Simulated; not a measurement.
# ErIrO3: the cost of one run

Program: an electronic-structure code. Level of theory: DFT PBE, scalar-relativistic, plane waves, PAW; 4f electrons in the core of a trivalent norm-conserving potential. These are calculated values, not measurements.

## 1. The starting structure

It takes space group Pm-3m (No. 221, cubic). The conventional cell has a = 4.187 Å, b = 4.187 Å, c = 4.187 Å, α = 90.00°, β = 90.00°, γ = 90.00°. Around Er (site symmetry m-3m) lie 6 O at 2.09 Å. Ir (site symmetry m-3m) is surrounded by 12 O at 2.96 Å. O (site symmetry 4/mmm) has 2 Er at 2.09 Å and 4 Ir at 2.96 Å in its first shell of neighbours.

Coordinates:

```
CELL_PARAMETERS angstrom
4.18661 0.00000 0.00000
0.00000 4.18661 0.00000
0.00000 0.00000 4.18661
ATOMIC_POSITIONS crystal
Er 0.00000 0.00000 0.00000
Ir 0.50000 0.50000 0.50000
O 0.50000 0.00000 0.00000
O 0.00000 0.50000 0.00000
O 0.00000 0.00000 0.50000
```

Recipe of the guess: random cell by space group and Wyckoff sites (Pm-3m, No. 221). Lengths come from tabulated atomic sizes and are only a guess.

## 2. Probe: one point on a coarse mesh

Input file input.yaml:

```yaml
crystal:
  lattice:
    - [4.18660545, 0.0, 0.0]
    - [0.0, 4.18660545, 0.0]
    - [0.0, 0.0, 4.18660545]
  atoms:
    - { symbol: Er, position: [0.0, 0.0, 0.0] }
    - { symbol: Ir, position: [0.5, 0.5, 0.5], spin: 1.0 }
    - { symbol: O, position: [0.5, 0.0, 0.0] }
    - { symbol: O, position: [0.0, 0.5, 0.0] }
    - { symbol: O, position: [0.0, 0.0, 0.5] }
basis:
  ecutwfc: 770
kpoints:
  mp_grid: { grid: [4, 4, 4] }
hamiltonian:
  xc: pbe
  pseudopotentials:
    kind: paw
    paw: { Er: "pseudopotentials/pbe/nc/lanthanide_3plus/Er.nc.paw" }
scf:
  occupations: { method: gaussian, width: 0.1 }
  lower_state_search: "off"
output:
  forces: true
  stress: true
  eigenvalues: true
  populations: true
magnetization:
  spin_polarized: true
```

On the command line:

```console
$ dft run input.yaml --threads 1 --pin off --max-ram 2560MiB --backend cpu --events-out ev --progress --plain --runs-dir out
```

Q: Estimate wall time and peak memory on 1 thread of Arm Neoverse V1, shared host.

About 15 s, with a peak of 0.42 GiB.
